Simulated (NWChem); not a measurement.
```tsv
	SMILES	formula	geometry optimised at
A	[CH3][Cd][F]	CH3CdF	PBE0/def2-SVP
B	Cl/C=C\Br	C2H2BrCl	PBE0/def2-SVP
C	Br/C=C\I	C2H2BrI	PBE0/def2-SVP
D	F/C=C\Br	C2H2BrF	PBE0/def2-SVP
```

Q: Rank by vertical ionisation energy (ΔSCF), lowest first, as NWChem gives it at PBE/def2-SVP; def2 core potentials past Kr.

A: C (8.72 eV), B (9.12 eV), D (9.32 eV), A (10.55 eV)
